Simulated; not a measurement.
# Sm4P: a trial structure relaxed, part 2 of 4

Aim: relax a trial structure of Sm4P and see where it ends.

DFT PBE, scalar-relativistic, plane waves, PAW; 4f electrons in the core of a trivalent norm-conserving potential.

### 3 Rough relaxation on the coarse mesh

input.yaml, as its differences from that of step 2:

```diff
@@ -27 +27,6 @@
   eigenvalues: true
+relax:
+  adjacent_minimum: "off"
+  f_tol: 0.04
+  max_steps: 70
+  cell: { stress_tol: 0.4 }
```

Launch:

```console
> dft run input.yaml --threads 1 --pin off --max-ram 2560MiB --backend cpu --events-out ev --progress --plain --runs-dir out
```

Standard output:

```text
Warning: RAYON_NUM_THREADS=1 ignored (pool sized by the plan → 1); use --threads N
Sm: read from a norm-conserving record beside PAW files; such a site has no one-centre terms, and under a hybrid no exact exchange with its core (scaled_semilocal), whatever hamiltonian.pseudopotentials.frozen_core_exchange says
Engine: dft, x86_64-unknown-linux-gnu
Pseudopotentials: kind: paw
Pseudopotential: Sm, nc, valence charge 11, recommended cutoff 680.284656 eV (normal), <dir>
Pseudopotential: P, paw, valence charge 5, recommended cutoff 420 eV (normal), P.paw
Functional definition: PBE
  parameter kappa = 0.804
  parameter beta = 0.06672455060314922
  exchange = pbe_x(kappa = kappa, mu = beta*pi^2/3)
  correlation = pbe_c(beta = beta)
Crystal: 5 atoms, lattice volume = 134.294 Å³
Basis set: ecut = 690 eV, 5449 PW (Γ), exchange–correlation on 96×96×96 points (8 copies of the dense FFT grid, shifted against one another)
Bands: 30, of which v1, the nominal top of the filled ones, is band 25 counted from 1 (24 counted from 0)
Symmetry: 16 space group operations
Space group: I4/mmm (ITA 139), of the structure as read, at distance tolerance 5.1e-5 Å
k-points: 13 of 64
Non-local potential: Sm, projectors of the file, l = 0: 2, l = 1: 2, l = 2: 2, l = 3: 1
Non-local potential: P, projectors of the file, l = 0: 2, l = 1: 2, l = 2: 2
PAW form: soft (Blöchl's): semilocal exchange-correlation on the pseudo side does not see the compensation charge
PAW one-centre angular grid: P, 110 points (default); XC on 64 Gauss nodes
Initial density: superposition of atomic densities (chi_scale 0.1, normalization cell, long waves kept (reshape's long-wave potential 0.00 eV rms))
Initial wavefunctions: pseudopotential atomic-orbital guess
Functional: x = pbe(κ = 0.804, μ = 0.2195149727645171), c = pbe(β = 0.06672455060314922)
SCF iter   1: F=—  HF=-5104.688630 eV  |F-HF|=—  |Δ(HF+E_count)|=         —  Δρ=6.96e-2  dr2=1.43e1  ethr=3.10e-3  ⟨swp⟩=7.5  Hψ=1993  notcnv=0
preconditioner: auto → Kerker (q_TF=auto, 2.306 Å⁻¹)  [metal: Δε(μ)=0.024 eV  Ē_g=4.440 eV  σ=0.100 eV  W_gap=0.13  n_scr=18 (ndim 8)  ℏωp=13.2 eV  f_vac=0.000  D(μ)=8.52/eV (n_scr^D=86)]
SCF iter   2: F=—  HF=-5101.381710 eV  |F-HF|=—  |Δ(HF+E_count)|=    3.31e0  Δρ=3.83e-2  dr2=5.05e0  ethr=3.10e-3  ⟨swp⟩=3.2  Hψ=883  notcnv=0  defer=3
SCF iter   3: F=—  HF=-5099.873412 eV  |F-HF|=—  |Δ(HF+E_count)|=    1.51e0  Δρ=1.18e-2  dr2=4.51e-1  ethr=3.10e-3  ⟨swp⟩=3.8  Hψ=1004  notcnv=0  defer=5
SCF iter   4: F=—  HF=-5099.818283 eV  |F-HF|=—  |Δ(HF+E_count)|=   5.51e-2  Δρ=8.21e-3  dr2=2.38e-1  ethr=9.20e-4  ⟨swp⟩=3.2  Hψ=761  notcnv=0  defer=4
SCF iter   5: F=—  HF=-5099.762593 eV  |F-HF|=—  |Δ(HF+E_count)|=   5.57e-2  Δρ=3.32e-3  dr2=4.10e-2  ethr=4.85e-4  ⟨swp⟩=2.0  Hψ=571  notcnv=0  defer=4
SCF iter   6: F=—  HF=-5099.758963 eV  |F-HF|=—  |Δ(HF+E_count)|=   3.63e-3  Δρ=1.37e-3  dr2=5.53e-3  ethr=8.38e-5  ⟨swp⟩=2.0  Hψ=590  notcnv=0  defer=4
SCF iter   7: F=—  HF=-5099.759201 eV  |F-HF|=—  |Δ(HF+E_count)|=   2.38e-4  Δρ=2.74e-4  dr2=1.68e-4  ethr=1.13e-5  ⟨swp⟩=2.2  Hψ=618  notcnv=0  defer=4
SCF iter   8: F=—  HF=-5099.759429 eV  |F-HF|=—  |Δ(HF+E_count)|=   2.28e-4  Δρ=8.65e-5  dr2=1.36e-5  ethr=3.42e-7  ⟨swp⟩=2.8  Hψ=704  notcnv=0  defer=4
SCF iter   9: F=—  HF=-5099.759342 eV  |F-HF|=—  |Δ(HF+E_count)|=   8.70e-5  Δρ=1.80e-5  dr2=5.43e-7  ethr=2.78e-8  ⟨swp⟩=2.8  Hψ=707  notcnv=0  defer=4
SCF iter  10: F=-5099.759342 eV  HF=-5099.759342 eV  |F-HF|=1.26e-8  |Δ(HF+E_count)|=   5.34e-7  Δρ=4.04e-6  dr2=4.12e-8  ethr=2.04e-10  ⟨swp⟩=12.3  Hψ=2655  notcnv=0
SCF 1 converged in 10 iterations: F = -5099.759342 eV  dr2 = 4.12e-8
relax step   1: F+E_penalty+E_count = -5099.75934239 eV  Δ(F+E_penalty+E_count) = +0.000e0 eV  max|allowed force component| = 4.097e0 eV/Å  Δτ_max = 0.0000 Å  P = +57.424 GPa  Ω = 134.294 Å³  (10 SCF iters, dr2 threshold 1.00e-7 eV, accepted)
Crystal: 5 atoms, lattice volume = 147.618 Å³
Basis set: ecut = 690 eV, 6073 PW (Γ), exchange–correlation on 96×96×96 points (8 copies of the dense FFT grid, shifted against one another)
Initial density: handed on by an earlier stage of this run
Initial wavefunctions: those handed on with the density
iter 1 solved again at ethr=1.34e-3 eV; its pass at ethr=3.10e-3 eV (dr2=6.55e-1 eV) is discarded
SCF iter   1: F=—  HF=-5106.117257 eV  |F-HF|=—  |Δ(HF+E_count)|=         —  Δρ=1.39e-2  dr2=6.59e-1  ethr=1.34e-3  ⟨swp⟩=1.2  Hψ=2585  notcnv=0
preconditioner: auto → LDOS  [metal: Δε(μ)=0.037 eV  Ē_g=3.490 eV  σ=0.100 eV  W_gap=0.20  n_scr=18 (ndim 8)  ℏωp=12.6 eV  f_vac=0.044  D(μ)=4.76/eV (n_scr^D=42)  β→1.0]
SCF iter   2: F=—  HF=-5106.217232 eV  |F-HF|=—  |Δ(HF+E_count)|=   1.00e-1  Δρ=1.79e-2  dr2=1.32e0  ethr=1.34e-3  ⟨swp⟩=4.0  Hψ=984  notcnv=0  defer=1
SCF iter   3: F=—  HF=-5105.935432 eV  |F-HF|=—  |Δ(HF+E_count)|=   2.82e-1  Δρ=4.24e-3  dr2=6.59e-2  ethr=1.34e-3  ⟨swp⟩=2.9  Hψ=698  notcnv=0  defer=4
SCF iter   4: F=—  HF=-5105.923704 eV  |F-HF|=—  |Δ(HF+E_count)|=   1.17e-2  Δρ=1.41e-3  dr2=4.87e-3  ethr=1.34e-4  ⟨swp⟩=2.5  Hψ=650  notcnv=0  defer=4
SCF iter   5: F=—  HF=-5105.922632 eV  |F-HF|=—  |Δ(HF+E_count)|=   1.07e-3  Δρ=2.56e-4  dr2=1.39e-4  ethr=9.93e-6  ⟨swp⟩=2.1  Hψ=575  notcnv=0  defer=4
SCF iter   6: F=—  HF=-5105.922539 eV  |F-HF|=—  |Δ(HF+E_count)|=   9.28e-5  Δρ=5.58e-5  dr2=6.89e-6  ethr=2.84e-7  ⟨swp⟩=2.8  Hψ=736  notcnv=0  defer=3
SCF iter   7: F=-5105.922540 eV  HF=-5105.922540 eV  |F-HF|=5.22e-9  |Δ(HF+E_count)|=   1.21e-6  Δρ=1.20e-5  dr2=2.57e-7  ethr=1.02e-9  ⟨swp⟩=9.4  Hψ=2647  notcnv=0
SCF 2 converged in 7 iterations: F = -5105.922540 eV  dr2 = 2.57e-7
relax step   2: F+E_penalty+E_count = -5105.92254043 eV  Δ(F+E_penalty+E_count) = -6.163e0 eV  max|allowed force component| = 1.954e-1 eV/Å  Δτ_max = 0.0373 Å  P = +36.953 GPa  Ω = 147.618 Å³  energy of the carried Pulay correction = -2.921e-4 eV  (7 SCF iters, dr2 threshold 5.00e-7 eV, accepted)
Crystal: 5 atoms, lattice volume = 161.708 Å³
Basis set: ecut = 690 eV, 6665 PW (Γ), exchange–correlation on 96×96×96 points (8 copies of the dense FFT grid, shifted against one another)
iter 1 solved again at ethr=7.47e-4 eV; its pass at ethr=3.10e-3 eV (dr2=3.66e-1 eV) is discarded
SCF iter   1: F=—  HF=-5109.867246 eV  |F-HF|=—  |Δ(HF+E_count)|=         —  Δρ=9.73e-3  dr2=3.69e-1  ethr=7.47e-4  ⟨swp⟩=1.5  Hψ=2651  notcnv=0
preconditioner: auto → LDOS  [metal: Δε(μ)=0.011 eV  Ē_g=3.477 eV  σ=0.100 eV  W_gap=0.06  n_scr=34 (ndim 8)  ℏωp=12.0 eV  f_vac=0.049  D(μ)=7.29/eV (n_scr^D=70)  β→1.0]
SCF iter   2: F=—  HF=-5109.770849 eV  |F-HF|=—  |Δ(HF+E_count)|=   9.64e-2  Δρ=4.32e-3  dr2=9.65e-2  ethr=7.47e-4  ⟨swp⟩=2.5  Hψ=694  notcnv=0
SCF iter   3: F=—  HF=-5109.773481 eV  |F-HF|=—  |Δ(HF+E_count)|=   2.63e-3  Δρ=4.58e-3  dr2=8.93e-2  ethr=1.97e-4  ⟨swp⟩=2.5  Hψ=700  notcnv=0  defer=2
SCF iter   4: F=—  HF=-5109.752954 eV  |F-HF|=—  |Δ(HF+E_count)|=   2.05e-2  Δρ=9.00e-4  dr2=2.43e-3  ethr=1.82e-4  ⟨swp⟩=2.0  Hψ=522  notcnv=0  defer=3
SCF iter   5: F=—  HF=-5109.752862 eV  |F-HF|=—  |Δ(HF+E_count)|=   9.20e-5  Δρ=2.46e-4  dr2=1.88e-4  ethr=4.96e-6  ⟨swp⟩=2.1  Hψ=683  notcnv=0  defer=3
SCF iter   6: F=—  HF=-5109.752729 eV  |F-HF|=—  |Δ(HF+E_count)|=   1.33e-4  Δρ=4.82e-5  dr2=5.91e-6  ethr=3.83e-7  ⟨swp⟩=2.4  Hψ=694  notcnv=0  defer=2
SCF iter   7: F=-5109.752729 eV  HF=-5109.752729 eV  |F-HF|=1.06e-7  |Δ(HF+E_count)|=   6.32e-7  Δρ=1.23e-5  dr2=4.57e-7  ethr=1.02e-9  ⟨swp⟩=9.8  Hψ=2732  notcnv=0
SCF 3 converged in 7 iterations: F = -5109.752729 eV  dr2 = 4.57e-7
relax step   3: F+E_penalty+E_count = -5109.75272903 eV  Δ(F+E_penalty+E_count) = -3.830e0 eV  max|allowed force component| = 1.144e0 eV/Å  Δτ_max = 0.0228 Å  P = +22.442 GPa  Ω = 161.708 Å³  energy of the carried Pulay correction = -5.727e-4 eV  (7 SCF iters, dr2 threshold 5.00e-7 eV, accepted)
[... from here on, the SCF cycles and remarks between the steps are left out ...]
relax step   4: F+E_penalty+E_count = -5112.14558591 eV  Δ(F+E_penalty+E_count) = -2.393e0 eV  max|allowed force component| = 1.256e-1 eV/Å  Δτ_max = 0.0071 Å  P = +12.215 GPa  Ω = 175.845 Å³  energy of the carried Pulay correction = -8.288e-4 eV  (7 SCF iters, dr2 threshold 5.00e-7 eV, accepted)
relax step   5: F+E_penalty+E_count = -5113.45121582 eV  Δ(F+E_penalty+E_count) = -1.306e0 eV  max|allowed force component| = 5.571e-2 eV/Å  Δτ_max = 0.0137 Å  P = +6.259 GPa  Ω = 184.270 Å³  energy of the carried Pulay correction = -9.709e-4 eV  (7 SCF iters, dr2 threshold 5.00e-7 eV, accepted)
relax step   6: F+E_penalty+E_count = -5113.91834518 eV  Δ(F+E_penalty+E_count) = -4.671e-1 eV  max|allowed force component| = 2.540e-1 eV/Å  Δτ_max = 0.0391 Å  P = +0.739 GPa  Ω = 207.826 Å³  energy of the carried Pulay correction = -1.332e-3 eV  (8 SCF iters, dr2 threshold 5.00e-7 eV, accepted)
relax step   7: F+E_penalty+E_count = -5114.08486058 eV  Δ(F+E_penalty+E_count) = -1.665e-1 eV  max|allowed force component| = 1.324e-1 eV/Å  Δτ_max = 0.0122 Å  P = +0.464 GPa  Ω = 203.564 Å³  energy of the carried Pulay correction = -1.270e-3 eV  (7 SCF iters, dr2 threshold 5.00e-7 eV, accepted)
relax step   8: F+E_penalty+E_count = -5114.12673249 eV  Δ(F+E_penalty+E_count) = -4.187e-2 eV  max|allowed force component| = 3.294e-2 eV/Å  Δτ_max = 0.0092 Å  P = +0.115 GPa  Ω = 200.661 Å³  energy of the carried Pulay correction = -1.227e-3 eV  (6 SCF iters, dr2 threshold 5.00e-7 eV, accepted)
relax step   9: F+E_penalty+E_count = -5114.67548506 eV  Δ(F+E_penalty+E_count) = -5.488e-1 eV  max|allowed force component| = 3.253e-2 eV/Å  Δτ_max = 0.0000 Å  P = +2.774 GPa  Ω = 200.661 Å³  stress off target by 3.94e0 GPa  SCF on the basis re-selected at this cell (its energy is not comparable with the rows above)  (7 SCF iters)
relax step  10: F+E_penalty+E_count = -5114.95079589 eV  Δ(F+E_penalty+E_count) = -2.753e-1 eV  max|allowed force component| = 1.590e-1 eV/Å  Δτ_max = 0.0354 Å  P = +1.388 GPa  Ω = 207.872 Å³  energy of the carried Pulay correction = -1.343e-4 eV  (8 SCF iters, dr2 threshold 5.00e-7 eV, accepted)
relax step  11: F+E_penalty+E_count = -5115.16156177 eV  Δ(F+E_penalty+E_count) = -2.108e-1 eV  max|allowed force component| = 1.825e-1 eV/Å  Δτ_max = 0.0494 Å  P = +0.170 GPa  Ω = 213.640 Å³  energy of the carried Pulay correction = -3.099e-4 eV  (8 SCF iters, dr2 threshold 5.00e-7 eV, accepted)
relax step  12: F+E_penalty+E_count = -5115.37003027 eV  Δ(F+E_penalty+E_count) = -2.085e-1 eV  max|allowed force component| = 3.455e-1 eV/Å  Δτ_max = 0.0807 Å  P = +0.820 GPa  Ω = 208.019 Å³  energy of the carried Pulay correction = -1.514e-4 eV  (8 SCF iters, dr2 threshold 5.00e-7 eV, accepted)
relax step  13: F+E_penalty+E_count = -5115.73686575 eV  Δ(F+E_penalty+E_count) = -3.668e-1 eV  max|allowed force component| = 3.502e-1 eV/Å  Δτ_max = 0.0137 Å  P = -0.362 GPa  Ω = 203.661 Å³  energy of the carried Pulay correction = -6.940e-5 eV  (8 SCF iters, dr2 threshold 5.00e-7 eV, accepted)
relax step  14: F+E_penalty+E_count = -5116.10381795 eV  Δ(F+E_penalty+E_count) = -3.670e-1 eV  max|allowed force component| = 3.559e-1 eV/Å  Δτ_max = 0.0261 Å  P = -0.780 GPa  Ω = 196.806 Å³  energy of the carried Pulay correction = +7.585e-6 eV  (6 SCF iters, dr2 threshold 5.00e-7 eV, accepted)
relax step  15: F+E_penalty+E_count = -5116.39420615 eV  Δ(F+E_penalty+E_count) = -2.904e-1 eV  max|allowed force component| = 2.678e-1 eV/Å  Δτ_max = 0.0291 Å  P = -0.264 GPa  Ω = 186.339 Å³  energy of the carried Pulay correction = +5.736e-5 eV  (6 SCF iters, dr2 threshold 5.00e-7 eV, accepted)
relax step  16: F+E_penalty+E_count = -5116.53859205 eV  Δ(F+E_penalty+E_count) = -1.444e-1 eV  max|allowed force component| = 3.503e-2 eV/Å  Δτ_max = 0.0448 Å  P = +0.603 GPa  Ω = 176.430 Å³  energy of the carried Pulay correction = +6.947e-5 eV  (7 SCF iters, dr2 threshold 5.00e-7 eV, accepted)
relax step  17: F+E_penalty+E_count = -5116.55075658 eV  Δ(F+E_penalty+E_count) = -1.216e-2 eV  max|allowed force component| = 9.086e-2 eV/Å  Δτ_max = 0.0096 Å  P = -0.009 GPa  Ω = 177.677 Å³  energy of the carried Pulay correction = +6.673e-5 eV  (6 SCF iters, dr2 threshold 5.00e-7 eV, accepted)
relax step  18: F+E_penalty+E_count = -5116.56485520 eV  Δ(F+E_penalty+E_count) = -1.410e-2 eV  max|allowed force component| = 3.376e-3 eV/Å  Δτ_max = 0.0058 Å  P = -0.279 GPa  Ω = 174.906 Å³  energy of the carried Pulay correction = +6.749e-5 eV  (9 SCF iters, dr2 threshold 5.00e-7 eV, accepted)
relax step  19: F+E_penalty+E_count = -5116.50653033 eV  Δ(F+E_penalty+E_count) = +5.832e-2 eV  max|allowed force component| = 2.877e-1 eV/Å  Δτ_max = 0.0019 Å  P = +0.110 GPa  Ω = 163.919 Å³  energy of the carried Pulay correction = +6.752e-5 eV  (7 SCF iters, dr2 threshold 5.00e-7 eV, rejected (line search))
relax step  20: F+E_penalty+E_count = -5116.56956086 eV  Δ(F+E_penalty+E_count) = -4.706e-3 eV  max|allowed force component| = 2.463e-2 eV/Å  Δτ_max = 0.0004 Å  P = -0.073 GPa  Ω = 173.002 Å³  energy of the carried Pulay correction = +6.842e-5 eV  (9 SCF iters, accepted)
relax step  21: F+E_penalty+E_count = -5116.57628702 eV  Δ(F+E_penalty+E_count) = -6.726e-3 eV  max|allowed force component| = 4.281e-2 eV/Å  Δτ_max = 0.0006 Å  P = +0.405 GPa  Ω = 166.398 Å³  energy of the carried Pulay correction = +6.919e-5 eV  (8 SCF iters, accepted)
relax step  22: F+E_penalty+E_count = -5116.57976851 eV  Δ(F+E_penalty+E_count) = -3.481e-3 eV  max|allowed force component| = 3.427e-2 eV/Å  Δτ_max = 0.0021 Å  P = -0.014 GPa  Ω = 169.622 Å³  energy of the carried Pulay correction = +6.862e-5 eV  (6 SCF iters, dr2 threshold 5.00e-7 eV, accepted)
relax step  23: F+E_penalty+E_count = -5116.65621766 eV  Δ(F+E_penalty+E_count) = -7.645e-2 eV  max|allowed force component| = 3.496e-2 eV/Å  Δτ_max = 0.0000 Å  P = +0.624 GPa  Ω = 169.622 Å³  stress off target by 1.03e0 GPa  SCF on the basis re-selected at this cell (its energy is not comparable with the rows above)  (6 SCF iters)
relax step  24: F+E_penalty+E_count = -5116.66137607 eV  Δ(F+E_penalty+E_count) = -5.158e-3 eV  max|allowed force component| = 1.105e-1 eV/Å  Δτ_max = 0.0061 Å  P = +0.056 GPa  Ω = 171.285 Å³  energy of the carried Pulay correction = -2.322e-5 eV  (6 SCF iters, dr2 threshold 5.00e-7 eV, accepted)
relax step  25: F+E_penalty+E_count = -5116.66641683 eV  Δ(F+E_penalty+E_count) = -5.041e-3 eV  max|allowed force component| = 2.176e-2 eV/Å  Δτ_max = 0.0094 Å  P = -0.026 GPa  Ω = 171.202 Å³  energy of the carried Pulay correction = -2.269e-5 eV  (6 SCF iters, dr2 threshold 5.00e-7 eV, accepted)
iter 1 solved again at ethr=3.80e-7 eV; its pass at ethr=3.10e-3 eV (dr2=1.86e-4 eV) is discarded
SCF iter   1: F=—  HF=-5116.666336 eV  |F-HF|=—  |Δ(HF+E_count)|=         —  Δρ=7.83e-6  dr2=1.02e-7  ethr=3.80e-7  ⟨swp⟩=5.2  Hψ=3530  notcnv=0
eigensolver tolerance schedule: the retry pair's looser diagonalisation over-reported the residual by 1828.24 of it (diagonalisation noise at 0.29 of the residual, at the tolerance the schedule requests for it); recorded, not acted on — ethr = c·dr2/N_el stays at c = 1.0e-1
preconditioner: auto → Kerker (q_TF=auto, 2.215 Å⁻¹)  [metal: Δε(μ)=0.037 eV  Ē_g=3.312 eV  σ=0.100 eV  W_gap=0.20  n_scr=28 (ndim 8)  ℏωp=11.7 eV  f_vac=0.000  D(μ)=3.73/eV (n_scr^D=20)]
SCF iter   2: F=—  HF=-5116.666458 eV  |F-HF|=—  |Δ(HF+E_count)|=   1.21e-4  Δρ=4.45e-6  dr2=3.89e-8  ethr=2.08e-10  ⟨swp⟩=3.8  Hψ=1105  notcnv=0
SCF iter   3: F=—  HF=-5116.666458 eV  |F-HF|=—  |Δ(HF+E_count)|=   7.50e-9  Δρ=1.20e-6  dr2=5.92e-9  ethr=7.95e-11  ⟨swp⟩=2.2  Hψ=609  notcnv=0
SCF iter   4: F=-5116.666458 eV  HF=-5116.666458 eV  |F-HF|=5.99e-10  |Δ(HF+E_count)|=   1.12e-9  Δρ=8.04e-7  dr2=1.21e-9  ethr=6.53e-12  ⟨swp⟩=8.3  Hψ=1851  notcnv=0
SCF 26 converged in 4 iterations: F = -5116.666458 eV  dr2 = 1.21e-9
relax step  26: F+E_penalty+E_count = -5116.66645762 eV  Δ(F+E_penalty+E_count) = -4.079e-5 eV  max|allowed force component| = 2.166e-2 eV/Å  Δτ_max = 0.0000 Å  P = -0.024 GPa  Ω = 171.202 Å³  stress off target by 4.56e-2 GPa  SCF on the basis re-selected at this cell (its energy is not comparable with the rows above)  (4 SCF iters)
basis re-selected at this cell: Δ(F+E_penalty+E_count) = -4.079e-5 eV, ΔP = +0.001 GPa vs the last step (what re-selecting the basis moved, of the pressure what is left beyond the Pulay correction that the steps carried, after the strain that the cell walked since its last selection, with what the two solves' SCF thresholds leave and, on support functions, any second-order correction that the steps lacked; it is no measure of the basis error at this ecutwfc). This SCF's stress stands 4.56e-2 GPa from its target on what of the cell is left free (relax.cell.stress_tol is 4.00e-1 GPa) and its largest allowed force component is 2.17e-2 eV/Å (relax.f_tol is 4.00e-2 eV/Å): within both
SCF converged after 4 iterations
Free energy (F): -5116.666458 eV
Harris-Foulkes:  -5116.666458 eV  (|F-HF|=5.99e-10)
Internal energy: -5116.647784 eV  (E = F + TS)
E sigma→0 (E₀):  -5116.657121 eV
Entropy (-TS):   -0.018674 eV (-3.735 meV/atom)
Fermi energy:    8.768564 eV
--- Per-component energies (eV) ---
  E_band       = -439.995407
  E_kinetic    = 1104.408604
  E_local      = -2220.766334  (includes V_loc(G=0)·N_el)
  E_nonlocal   = 165.856430
  E_hartree    = 661.088402
  E_xc         = -1145.062178
  E_vxc        = -804.022984  (∫ρ·V_xc dr)
  E_paw        = -569.471939  (= ΣΔE_a)
  E_vpaw       = -7.647555  (= ΣTr[D̂ρ^β])
  E_aug_tail   = 0.000000  (compensation charges beyond the density's cutoff)
  E_ewald      = -3112.700768
  E_smearing   = -0.018674  (= −TS)
  E_closure    = -0.000000  (closes the sum)
  Σ components = -5116.666458   (vs F -5116.666458, Δ=0.00e0)
--- Forces (eV/Å), atoms counted from 1 ---
  atom   1  Sm    -0.02165705     0.00000000    -0.00000000
  atom   2  Sm     0.02165705     0.00000000     0.00000000
  atom   3  Sm    -0.00000000    -0.02165705     0.00000000
  atom   4  Sm     0.00000000     0.02165705     0.00000000
  atom   5  P      0.00000000     0.00000000     0.00000000
  max |Σ_I F_I| component: 2.08e-17 eV/Å
--- Stress (GPa, compression-positive) ---
       -0.045611      -0.000000       0.000000
       -0.000000      -0.045611      -0.000000
        0.000000       0.000000       0.018123
  P = ⅓ Tr σ = -0.0244 GPa (-0.244 kbar)
--- Band table (eV; the first three rows and the last of 13) ---
  k-point 0: bands = ["-32.5576", "-32.5187", "-32.5187", "-32.4818", "-12.2728", "-12.2055", "-12.1329", "-12.1329", "-11.7047", "-11.7047", "-11.7027", "-11.6660", "-11.6458", "-11.6458", "-11.6373", "-11.5908", "-1.2355", "5.4818", "5.4818", "5.6016", "7.7205", "7.7205", "7.8338", "7.8580", "8.3429", "9.1591", "9.3719", "9.4738", "10.0771", "10.0771"]
  k-point 1: bands = ["-32.5541", "-32.5222", "-32.5153", "-32.4852", "-12.2359", "-12.1674", "-12.1437", "-12.0763", "-11.7773", "-11.7203", "-11.7086", "-11.6934", "-11.6566", "-11.6517", "-11.6398", "-11.5848", "-1.2014", "5.0276", "5.6679", "6.1515", "7.4941", "7.6379", "7.8060", "7.9951", "8.4262", "9.1171", "9.1722", "9.5760", "10.1665", "10.2656"]
  k-point 2: bands = ["-32.5495", "-32.5269", "-32.5110", "-32.4896", "-12.1972", "-12.1781", "-12.0655", "-11.9862", "-11.8920", "-11.8114", "-11.7136", "-11.6838", "-11.6707", "-11.6567", "-11.6347", "-11.5797", "-1.1668", "4.8124", "5.8936", "6.6402", "7.1381", "7.5992", "7.6567", "8.1552", "8.3012", "9.0770", "9.2483", "9.7519", "10.0679", "10.5218"]
  k-point 12: bands = ["-32.5416", "-32.5189", "-32.5189", "-32.4976", "-12.0486", "-12.0376", "-12.0086", "-12.0086", "-11.8969", "-11.8512", "-11.8512", "-11.8092", "-11.7250", "-11.6450", "-11.6450", "-11.5692", "-1.1327", "5.6913", "5.6913", "6.3730", "7.1645", "7.1645", "7.3937", "8.7445", "8.7445", "8.9498", "8.9995", "9.4424", "10.0225", "10.6130"]
--- Relaxed structure (23 steps of the walk, 22 accepted, 3 SCFs on fresh bases) ---
  F+E_penalty+E_count = -5116.66645762 eV   max|allowed force component| = 2.166e-2 eV/Å   (the final SCF, on the basis selected at the relaxed cell)
  cell:  # Å, volume = 171.2019 Å³
    - [-4.967810689405324, 4.967810689405324, 1.7342769986144153]
    - [4.967810689405324, -4.967810689405324, 1.7342769986144153]
    - [4.967810689405324, 4.967810689405324, -1.7342769986144153]
  atoms:
    - { symbol: Sm, position: [0.49999999999999994, 0.7731624909792874, 0.2731624909792873] }
    - { symbol: Sm, position: [0.49999999999999994, 0.22683750902071254, 0.7268375090207124] }
    - { symbol: Sm, position: [0.7731624909792874, 0.49999999999999994, 0.2731624909792873] }
    - { symbol: Sm, position: [0.22683750902071254, 0.49999999999999994, 0.7268375090207124] }
    - { symbol: P, position: [0.5, 0.5, -3.2506950587512717e-19] }
```

Run time: 7.5 min. Hardware: 1 thread of Intel Xeon at 2.70GHz, shared host; peak memory 0.61 GiB.

Step by step:

| step | E - E(step 1) (eV/cell) | largest force component (eV/Å) | pressure (GPa) | volume (Å³) |
| --- | --- | --- | --- | --- |
| 1 | 0.0000 | 4.0966 | 57.42 | 134.29 |
| 2 | -6.1632 | 0.1954 | 36.95 | 147.62 |
| 3 | -9.9934 | 1.1435 | 22.44 | 161.71 |
| 4 | -12.3862 | 0.1256 | 12.21 | 175.84 |
| 5 | -13.6919 | 0.0557 | 6.26 | 184.27 |
| 6 | -14.1590 | 0.2540 | 0.74 | 207.83 |
| 7 | -14.3255 | 0.1324 | 0.46 | 203.56 |
| 8 | -14.3674 | 0.0329 | 0.12 | 200.66 |
| 9 | -14.9161 | 0.0325 | 2.77 | 200.66 |
| 10 | -15.1915 | 0.1590 | 1.39 | 207.87 |
| 11 | -15.4022 | 0.1825 | 0.17 | 213.64 |
| 12 | -15.6107 | 0.3455 | 0.82 | 208.02 |
| 13 | -15.9775 | 0.3502 | -0.36 | 203.66 |
| 14 | -16.3445 | 0.3559 | -0.78 | 196.81 |
| 15 | -16.6349 | 0.2678 | -0.26 | 186.34 |
| 16 | -16.7792 | 0.0350 | 0.60 | 176.43 |
| 17 | -16.7914 | 0.0909 | -0.01 | 177.68 |
| 18 | -16.8055 | 0.0034 | -0.28 | 174.91 |
| 19 | -16.7472 | 0.2877 | 0.11 | 163.92 |
| 20 | -16.8102 | 0.0246 | -0.07 | 173.00 |
| 21 | -16.8169 | 0.0428 | 0.41 | 166.40 |
| 22 | -16.8204 | 0.0343 | -0.01 | 169.62 |
| 23 | -16.8969 | 0.0350 | 0.62 | 169.62 |
| 24 | -16.9020 | 0.1105 | 0.06 | 171.29 |
| 25 | -16.9071 | 0.0218 | -0.03 | 171.20 |
| 26 | -16.9071 | 0.0217 | -0.02 | 171.20 |

Step 1 is the start. Steps 9, 23, 26 each repeat the geometry before them on a plane-wave basis chosen anew, so the energy can jump there without any move. Step 19 was tried and not accepted.

Lengths and angles in the start's conventional setting:

|  | before | after | change |
| --- | --- | --- | --- |
| a (Å) | 6.504 | 9.936 | +52.8 % |
| b (Å) | 6.504 | 9.936 | +52.8 % |
| c (Å) | 6.350 | 3.469 | -45.4 % |
| volume (Å³/atom) | 26.86 | 34.24 | +27.5 % |
| shortest distance (Å) | 2.090 | 2.714 | +29.9 % |
| space group (0.01 Å) | I4/mmm | I4/mmm | same |


Forces and stress were held to the start's 16 operations: a distortion of lower symmetry was not tested.

(Continued in part 3 of 4.)
